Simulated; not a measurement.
# ZnO: the cost of one run

Program: an electronic-structure code. Level of theory: DFT PBE+D3(BJ), scalar-relativistic, plane waves, PAW. These are calculated values, not measurements.

3 further runs of the same task are left out: 1 that didn't finish, 2 set aside as unsound or not needed.

## (1) The structure to begin with

Symmetry: P-6m2, No. 187, hexagonal system. Conventional cell: a = 3.272 Å, b = 3.272 Å, c = 28.000 Å, α = 90.00°, β = 90.00°, γ = 120.00°. Around Zn (site symmetry -6m2) lie 3 O at 1.89 Å. O (site symmetry -6m2) has 3 Zn at 1.89 Å as nearest neighbours.

As a file:

```
CELL_PARAMETERS angstrom
3.27185 0.00000 0.00000
-1.63593 2.83351 0.00000
0.00000 0.00000 28.00000
ATOMIC_POSITIONS crystal
Zn 0.33333 0.66667 0.50000
O 0.66667 0.33333 0.50000
```

This sheet was relaxed beforehand with the same method; its gap on the mesh is 1.65 eV.

## (4) The grid

Atoms count from 1 in the order of the input.

The upper layer of a bilayer is slid over the lower one; relaxed at each slide: the heights of all atoms; the origin of the map has Zn3 above Zn1.

The axes are (1) slide of the upper layer along the first cell vector, from Zn3 above Zn1: 6 values from 0.000 to 0.833, periodic; (2) slide of the upper layer along the second cell vector, from Zn3 above Zn1: 6 values from 0.000 to 0.833, periodic.

Relaxed at each point: the heights of all atoms. Points are written as (first, second).

The two vectors of the plane (Å): (3.272, 0.000, 0.000); (-1.636, 2.833, 0.000).

(The set-up runs are not shown.)

## (5) Point (0/6, 0/6) of the map's two axes

Input file input.yaml:

```yaml
crystal:
  lattice:
    - [3.2718507662, 0.0, 0.0]
    - [-1.6359253831, 2.8335058809, 0.0]
    - [0.0, 0.0, 17.5]
  atoms:
    - { symbol: Zn, position: [0.3333333333, 0.6666666667, 0.2571428571] }
    - { symbol: O, position: [0.6666666667, 0.3333333333, 0.2571428571] }
    - { symbol: Zn, position: [0.3333333333, 0.6666666667, 0.4914285714] }
    - { symbol: O, position: [0.6666666667, 0.3333333333, 0.4914285714] }
basis:
  ecutwfc: 420
kpoints:
  mp_grid: { grid: [9, 9, 1] }
hamiltonian:
  xc: pbe
  pseudopotentials: { kind: paw, paw: { folder: soft_1 } }
  dispersion: d3bj
scf:
  occupations: { method: gaussian, width: 0.05 }
output:
  forces: true
  eigenvalues: true
relax:
  adjacent_minimum: "off"
  f_tol: 0.003
  max_steps: 20
  constraints: [{ site: 0 }, { sites: [1, 2, 3], fix: xy }]
efield:
  axis: 3
  dipole_correction: true
  ramp_width: 0.04
```

The run is started by

```sh
dft run input.yaml --threads 1 --pin off --max-ram 3072MiB --backend cpu --events-out ev --progress --plain --runs-dir out
```

**Question.** How long does this run take on 1 thread of Arm Neoverse V2, shared host, and how much memory does it need?

About 26 s, with a peak of 0.35 GiB.
